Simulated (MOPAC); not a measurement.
# CH4IInO (SMILES O[CH2][InH][I]): PM7

Aim: the vertical ionisation energy of CH4IInO at PM7, from 2 runs. 

Program for the calculation: MOPAC 23.2.5.

7 further runs of the same task are left out: 1 that didn't finish, 6 set aside as unsound or not needed.

### 1 Starting point

The species is CH4IInO (8 atoms), meant as a singlet with charge 0. SMILES: `O[CH2][InH][I]`. Geometry: optimised at PM7. This is one conformer, not always the lowest.

Bond lengths: O1–C2 1.415 Å, C2–In3 2.167 Å, In3–I4 2.722 Å, O1–H5 0.977 Å, C2–H6 1.097 Å, C2–H7 1.097 Å, In3–H8 1.734 Å. Angles: O1–C2–In3 100.1°, C2–In3–I4 122.0°, O1–C2–H6 110.6°, O1–C2–H7 109.5°, In3–C2–H6 113.7°, In3–C2–H7 114.8°, C2–O1–H5 110.9°, C2–In3–H8 119.0°, I4–In3–H8 115.8°, H6–C2–H7 108.0°.

### 2 Vibrational wavenumbers at PM7

File calc.mop:

```
PM7 FORCE THERMO(200,600,200) AUX(PRECISION=9) THREADS=1
CH4IInO

O 0.158665 1 1.723248 1 0.052337 1
C 0.308579 1 0.618566 1 0.924393 1
In 0.258757 1 -1.006604 1 -0.508343 1
I -1.948653 1 -1.541620 1 -2.008574 1
H 0.071174 1 2.556207 1 0.556228 1
H -0.510796 1 0.588298 1 1.653336 1
H 1.250516 1 0.715225 1 1.477611 1
H 1.393364 1 -2.308045 1 -0.345071 1
```

The run is started by

```
mopac calc.mop
```

calc.out:

```text
MOPAC v23.2.5
PM7 CALCULATION RESULTS
[...]
           Empirical Formula: C H4 O In I  =     8 atoms
      MOLECULAR POINT GROUP   :   C1
[...]
 DIPOLE           X         Y         Z       TOTAL
 POINT-CHG.     3.992    -1.457     4.267     6.022
 HYBRID        -1.979    -1.432    -0.300     2.461
 SUM            2.013    -2.889     3.967     5.304
          GRADIENT NORM =   0.03979
[...]
          ZERO POINT ENERGY      27.335 KCAL/MOL
[...]
 FREQUENCY            23.82         O 1 -- C 2         +24.5% (999.0%)      0.0%
[...]
 FREQUENCY            75.80         O 1 -- C 2         +27.9% (739.9%)      0.1%
[...]
 FREQUENCY          2088.23         In3 -- H 8        +100.0% (100.0%)    100.0%
[...]
 FREQUENCY          2636.47         C 2 -- H 6         +51.3% ( 74.0%)     97.9%
[...]
 FREQUENCY          2704.54         C 2 -- H 7         +51.7% ( 70.6%)     97.6%
[...]
 FREQUENCY          2805.36         O 1 -- H 5         +98.9% ( 99.6%)     99.2%
[...]
   TEMP. (K)   PARTITION FUNCTION   H.O.F.    ENTHALPY  HEAT CAPACITY ENTROPY
                                   KCAL/MOL   CAL/MOLE    CAL/K/MOL  CAL/K/MOL
 298.00  VIB.     0.1952D+03                  2727.8605    15.2921    19.6341
         ROT.     0.6005D+06                   888.2803     2.9808    29.4216
         INT.     0.1172D+09                  3616.1408    18.2729    49.0558
         TRA.     0.4379D+28                  1480.4672     4.9680    42.7178
         TOT.                      -13.597    5096.6080    23.2409    91.7735
 200.00  VIB.     0.3918D+02                  1382.8823    12.0618    14.2039
         ROT.     0.3302D+06                   596.1613     2.9808    28.2330
[...]
           FORCE CONSTANT IN CARTESIAN COORDINATES (Millidynes/A)
    ATOM   CHEMICAL       X               Y               Z
   NUMBER   SYMBOL  FORCE CONSTANT  FORCE CONSTANT  FORCE CONSTANT
      1       O        6.466149        4.498202        0.502037
      2       C        6.691169        5.099030        5.432852
      3      In        1.782050        3.641334        2.382048
      4       I        0.165950        0.682607        1.112733
      5       H        1.612523        3.659706        0.075239
      6       H        1.214369        1.278229        2.785356
      7       H        1.190391        1.324232        2.791686
      8       H        1.314449        0.473720        0.974921
[...]
 * JOB ENDED NORMALLY *
[...]
```

Wall time 0.34 s (1 thread of Intel Xeon Platinum 8259CL at 2.50GHz (Skylake/Cascade Lake), shared host).

### 3 The doublet cation: a single-point energy at PM7

File run.mop:

```
PM7 CHARGE=1 1SCF UHF DISP DOUBLET AUX(PRECISION=6) T=10M THREADS=1
CH4IInO charge 1

O 0.158665 1 1.723248 1 0.052337 1
C 0.308579 1 0.618566 1 0.924393 1
In 0.258757 1 -1.006604 1 -0.508343 1
I -1.948653 1 -1.541620 1 -2.008574 1
H 0.071174 1 2.556207 1 0.556228 1
H -0.510796 1 0.588298 1 1.653336 1
H 1.250516 1 0.715225 1 1.477611 1
H 1.393364 1 -2.308045 1 -0.345071 1
```

The run is started by

```
mopac run.mop
```

run.out:

```text
MOPAC v23.2.5
PM7 CALCULATION RESULTS
[...]
           Empirical Formula: C H4 O In I  =     8 atoms
      MOLECULAR POINT GROUP   :   C1
[...]
     SCF FIELD WAS ACHIEVED
[...]
                              SUM =        191.73703 KCAL/MOL = FINAL HEAT OF FORMATION
          TOTAL ENERGY            =       -740.85054 EV
          ELECTRONIC ENERGY       =      -1866.63916 EV
          CORE-CORE REPULSION     =       1125.78862 EV
          COSMO AREA              =        140.26 SQUARE ANGSTROMS
          COSMO VOLUME            =        129.74 CUBIC ANGSTROMS
          IONIZATION POTENTIAL    =         13.969344 EV
          ALPHA SOMO LUMO (EV)    =        -13.981 -4.056
          BETA  SOMO LUMO (EV)    =        -13.969 -8.742
          NO. OF ALPHA ELECTRONS  =         12
          NO. OF BETA  ELECTRONS  =         11
          MOLECULAR WEIGHT        =        273.7665         POINT GROUP:  C1
[...]
                             CARTESIAN COORDINATES
   1    O        0.158665000     1.723248000     0.052337000
   2    C        0.308579000     0.618566000     0.924393000
   3   In        0.258757000    -1.006604000    -0.508343000
   4    I       -1.948653000    -1.541620000    -2.008574000
   5    H        0.071174000     2.556207000     0.556228000
   6    H       -0.510796000     0.588298000     1.653336000
   7    H        1.250516000     0.715225000     1.477611000
   8    H        1.393364000    -2.308045000    -0.345071000
           Empirical Formula: C H4 O In I  =     8 atoms
      MOLECULAR POINT GROUP   :   C1
[...]
              NET ATOMIC CHARGES AND DIPOLE CONTRIBUTIONS
  ATOM NO.   TYPE          CHARGE      No. of ELECS.   s-Pop       p-Pop       d-Pop
    1          O          -0.575786        6.5758     1.84359     4.73220
    2          C          -0.315574        4.3156     1.11575     3.19982
    3         In           0.700192        2.2998     0.58614     1.71367
    4          I           0.485918        6.5141     1.89629     4.61525     0.00254
    5          H           0.341326        0.6587     0.65867
    6          H           0.129834        0.8702     0.87017
    7          H           0.148394        0.8516     0.85161
    8          H           0.085697        0.9143     0.91430
 DIPOLE           X         Y         Z       TOTAL
 POINT-CHG.     0.348    -3.751     0.138     3.769
 HYBRID        -0.506     2.349    -0.350     2.428
 SUM           -0.158    -1.402    -0.212     1.427
[...]
                    (S**2)  =    0.753386
[...]
 * JOB ENDED NORMALLY *
[...]
```

Wall time 0.06 s (1 thread of Intel Xeon Platinum 8259CL at 2.50GHz (Skylake/Cascade Lake), shared host).

### 4 Results

At PM7:

```
                                          quantity           value
                     run 2, PM7: heat of formation  -13.6 kcal/mol
            run 2, PM7: lowest harmonic wavenumber         24 cm⁻¹
           run 2, PM7: highest harmonic wavenumber       2805 cm⁻¹
                     run 2, PM7: zero-point energy    114.4 kJ/mol
                      doublet cation: total energy    -27.22576 Eh
        doublet cation: HOMO energy (over α and β)       -13.97 eV
        doublet cation: LUMO energy (over α and β)        -8.74 eV
                 doublet cation: dispersion energy    -2.30 kJ/mol
                 doublet cation: heat of formation  191.7 kcal/mol
                              doublet cation: ⟨S²⟩           0.753
vertical ionisation energy (to the doublet cation)        8.904 eV
```

**Reading.** Removing an electron at fixed nuclei costs 8.90 eV (205 kcal/mol). All 18 modes (run 2, PM7) are real, though the softest (24 cm⁻¹) is within numerical noise.
